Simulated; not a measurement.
# HfOs: from a guess to a relaxed structure, part 2 of 2

Aim: relax a trial structure of HfOs and see where it ends.

DFT PBE, scalar-relativistic, plane waves, PAW. Earlier steps stand in the parts before.

### 5 Full relaxation

The end of the coarse run is made exact in the group found at a tolerance of 0.06 Å and reduced to its primitive cell.

Contents of input.yaml:

```yaml
crystal:
  lattice:
    - [2.8636908624, 0.0, 0.0]
    - [-1.4318454312, 2.4800290355, 0.0]
    - [0.0, 0.0, 5.2134718231]
  atoms:
    - { symbol: Hf, position: [0.0, 0.0, 0.0] }
    - { symbol: Os, position: [0.0, 0.0, 0.5] }
basis:
  ecutwfc: 420
kpoints:
  mp_grid: { grid: [24, 24, 12] }
hamiltonian:
  xc: pbe
scf:
  occupations: { method: gaussian, width: 0.1 }
output:
  forces: true
  stress: true
  eigenvalues: true
  write_density: true
  write_potential: true
  elf: true
  volumetric_format: npy
relax:
  adjacent_minimum: "off"
  f_tol: 0.01
  max_steps: 80
  cell: { stress_tol: 0.05 }
```

Started as:

```sh
> dft run input.yaml --threads 1 --pin off --max-ram 2560MiB --backend cpu --events-out ev --progress --plain --runs-dir out
```

What it wrote, shortened:

```text
Warning: RAYON_NUM_THREADS=1 ignored (pool sized by the plan → 1); use --threads N
[...]
Pseudopotentials: kind: paw
Pseudopotential: Hf, paw, valence charge 26, recommended cutoff 420 eV (normal), Hf.paw
Pseudopotential: Os, paw, valence charge 16, recommended cutoff 420 eV (normal), Os.paw
Functional definition: PBE
[...]
Crystal: 2 atoms, lattice volume = 37.026 Å³
Basis set: ecut = 420 eV, 725 PW (Γ), exchange–correlation on 40×40×72 points (8 copies of the dense FFT grid, shifted against one another)
Bands: 26, of which v1, the nominal top of the filled ones, is band 21 counted from 1 (20 counted from 0)
Symmetry: 24 space group operations
Space group: P6/mmm (ITA 191), of the structure as read, at distance tolerance 3.3e-5 Å
k-points: 427 of 6912
[...]
SCF iter   1: F=—  HF=-27104.554016 eV  |F-HF|=—  |Δ(HF+E_count)|=         —  Δρ=2.27e-2  dr2=5.08e-1  ethr=1.77e-3  ⟨swp⟩=4.9  Hψ=39816  notcnv=0
[...]
Fermi energy:    21.264175 eV
[...]
--- Forces (eV/Å), atoms counted from 1 ---
  atom   1  Hf    -0.00000000    -0.00000000     0.00000000
  atom   2  Os    -0.00000000    -0.00000000     0.00000000
[...]
--- Stress (GPa, compression-positive) ---
       -0.000292      -0.000000       0.000000
       -0.000000      -0.000292       0.000000
        0.000000       0.000000       0.004401
  P = ⅓ Tr σ = 0.0013 GPa (0.013 kbar)
--- Band table (eV; the first three rows and the last of 427) ---
[... band rows left out ...]
[...]
--- Relaxed structure (5 steps of the walk, 5 accepted, 1 SCFs on fresh bases) ---
  F+E_penalty+E_count = -27104.51424038 eV   max|allowed force component| = 6.574e-32 eV/Å   (the final SCF, on the basis selected at the relaxed cell)
  cell:  # Å, volume = 36.9713 Å³
    - [2.8768073489354893, 0.0, 0.0]
    - [-1.4384036744677446, 2.491388245971898, 0.0]
    - [0.0, 0.0, 5.158372034496773]
  atoms:
    - { symbol: Hf, position: [1.2729021210769415e-36, -6.066996585676622e-37, 0.0] }
    - { symbol: Os, position: [-1.2729021210769415e-36, 6.066996585676622e-37, 0.5] }
```

Wall time 1.8 min (1 thread of Arm Neoverse V2, shared host); peak memory 0.61 GiB.

The steps of the relaxation:

| step | E - E(step 1) (eV/cell) | largest force component (eV/Å) | pressure (GPa) | volume (Å³) |
| --- | --- | --- | --- | --- |
| 1 | 0.0000 | 0.0000 | -0.57 | 37.03 |
| 2 | -0.0044 | 0.0000 | -0.04 | 37.03 |
| 3 | -0.0060 | 0.0000 | 0.16 | 36.94 |
| 4 | -0.0060 | 0.0000 | -0.11 | 37.00 |
| 5 | -0.0060 | 0.0000 | 0.00 | 36.97 |
| 6 | -0.0060 | 0.0000 | 0.00 | 36.97 |

Step 1 is the start. Step 6 repeats the geometry before it on a plane-wave basis chosen anew for that cell, so its energy need not be comparable with the rows above.

|  | before | after | change |
| --- | --- | --- | --- |
| a (Å) | 2.864 | 2.877 | +0.5 % |
| b (Å) | 2.864 | 2.877 | +0.5 % |
| c (Å) | 5.213 | 5.158 | -1.1 % |
| volume (Å³/atom) | 18.51 | 18.49 | -0.1 % |
| shortest distance (Å) | 2.607 | 2.579 | -1.1 % |
| space group (0.01 Å) | P6/mmm | P6/mmm | same |

The run keeps the 24 symmetry operations of the start, so it could not have lowered the symmetry.

Density in a lattice plane of the grid's cell (edges 2.88 and 5.16 Å, at 0.000 of the third edge), which holds Hf and Os.

Ten even steps from '0' (0.16 e/Å³) to '9' (35.59 e/Å³):
```
76310000000136
32100000000012
00000000000000
00000000000000
00000000000000
00000000000000
00000000000000
11000000000001
22100000000012
22110000000112
22100000000012
11000000000001
00000000000000
00000000000000
00000000000000
00000000000000
00000000000000
32100000000012
76310000000136
98420000000248
```
Columns run along the first of these edges and rows up along the second, over one cell in 14 and 20 even steps from the bottom left corner. Atoms in the plane (fractional): Hf at (0.00, 0.00), Os at (1.00, 0.50).

ELF in the same plane.

Ten even steps from '0' (0.13) to '9' (0.84):
```
99984111114899
99852001002589
76410001000146
21100011100011
22222222222222
44332223222334
66432222222346
77752123212577
46764223224676
14774223224774
46764223224676
77752123212577
66432222222346
44332223222334
22222222222222
21100011100011
76410001000146
99852001002589
99984111114899
99985211125899
```
Columns run along the first of these edges and rows up along the second, over one cell in 14 and 20 even steps from the bottom left corner. Atoms in the plane (fractional): Hf at (0.00, 0.00), Os at (1.00, 0.50).

Both are smooth fields of the valence electrons: close to the nuclei they are not physical.

Maxima of ELF outside the ion cores: 0.57 between the atoms, 1.7 Å from Hf.

### 6 Changing settings: xc_grid 4

Contents of input.yaml:

```yaml
crystal:
  lattice:
    - [2.8768073489, 0.0, 0.0]
    - [-1.4384036745, 2.491388246, 0.0]
    - [0.0, 0.0, 5.1583720345]
  atoms:
    - { symbol: Hf, position: [0.0, 0.0, 0.0] }
    - { symbol: Os, position: [0.0, 0.0, 0.5] }
basis:
  ecutwfc: 420
  xc_grid: 4
kpoints:
  mp_grid: { grid: [24, 24, 12] }
hamiltonian:
  xc: pbe
scf:
  occupations: { method: gaussian, width: 0.1 }
output:
  forces: true
  eigenvalues: true
  stress: true
```

Started as:

```sh
> dft run input.yaml --threads 1 --pin off --max-ram 2560MiB --backend cpu --events-out ev --progress --plain --runs-dir out
```

What it wrote, shortened:

```text
Warning: RAYON_NUM_THREADS=1 ignored (pool sized by the plan → 1); use --threads N
[...]
[... 4 set-up lines as earlier in the session ...]
[...]
Crystal: 2 atoms, lattice volume = 36.971 Å³
Basis set: ecut = 420 eV, 713 PW (Γ), exchange–correlation on 80×80×144 points (64 copies of the dense FFT grid, shifted against one another)
Bands: 26, of which v1, the nominal top of the filled ones, is band 21 counted from 1 (20 counted from 0)
[... 2 set-up lines as earlier in the session ...]
k-points: 427 of 6912
[...]
SCF iter   1: F=—  HF=-27104.557128 eV  |F-HF|=—  |Δ(HF+E_count)|=         —  Δρ=2.20e-2  dr2=4.39e-1  ethr=1.77e-3  ⟨swp⟩=5.0  Hψ=39930  notcnv=0
[...]
SCF iter   8: F=-27104.514241 eV  HF=-27104.514241 eV  |F-HF|=3.38e-10  |Δ(HF+E_count)|=   3.66e-8  Δρ=2.21e-6  dr2=1.49e-9  ethr=2.38e-10  ⟨swp⟩=6.8  Hψ=43802  notcnv=0
[...]
SCF converged after 8 iterations
Free energy (F): -27104.514241 eV
[...]
E sigma→0 (E₀):  -27104.510120 eV
Entropy (-TS):   -0.008242 eV (-4.121 meV/atom)
Fermi energy:    21.264187 eV
[...]
--- Forces (eV/Å), atoms counted from 1 ---
  atom   1  Hf    -0.00000000    -0.00000000     0.00000000
  atom   2  Os     0.00000000    -0.00000000     0.00000000
[...]
--- Stress (GPa, compression-positive) ---
       -0.000236      -0.000000       0.000000
       -0.000000      -0.000236       0.000000
        0.000000       0.000000       0.004562
  P = ⅓ Tr σ = 0.0014 GPa (0.014 kbar)
--- Band table (eV; the first three rows and the last of 427) ---
  k-point 0: bands = ["-64.3648", "-40.3115", "-23.7419", "-23.6290", "-23.6290", "-9.0894", "-8.3308", "-8.3308", "9.6986", "9.8032", "9.8032", "9.8082", "9.8736", "9.8736", "9.8966", "13.1516", "16.7445", "17.7636", "19.7037", "19.7037", "21.3523", "21.3850", "21.3850", "23.2351", [...]
[...]
```

Wall time 15 s (1 thread of Arm Neoverse V2, shared host); peak memory 0.6 GiB.

| run | ending | energy change | pressure (GPa) | gap (eV) | force (eV/Å) | cycles | time |
| --- | --- | --- | --- | --- | --- | --- | --- |
| step 5 | converged | 0 | 0.0 | 0.00 | 0.00 | - | 1.8 min |
| variant | converged | 0.0 meV/atom | 0.0 | 0.00 | 0.00 | 8 | 15 s |

Changing the numerical grids hardly moves the energy: 0.0 meV/atom.

### 7 Outcome

This closing draws on all 2 parts. Changes of volume or cell count from the first structure of part 1.

| quantity | value |
| --- | --- |
| symmetry at the end (tolerance 0.05 Å) | space group P6/mmm (No. 191) |
| conventional cell | a = 2.877 Å, b = 2.877 Å, c = 5.158 Å, α = 90.00°, β = 90.00°, γ = 120.00° |
| volume | 18.49 Å³/atom |
| energy over the elements | +0.70 eV/atom |
| gap on the mesh | none (metal) |

The space group P6/mmm (No. 191) is kept, and the volume per atom grows by 12.3 % from the first guess. With a positive formation energy it can't be a ground state. No finished test with a distortion of lower symmetry is shown, so the end may be a saddle point. The runs treat Hf, Os without spin-orbit coupling. Other magnetic orders were not searched.
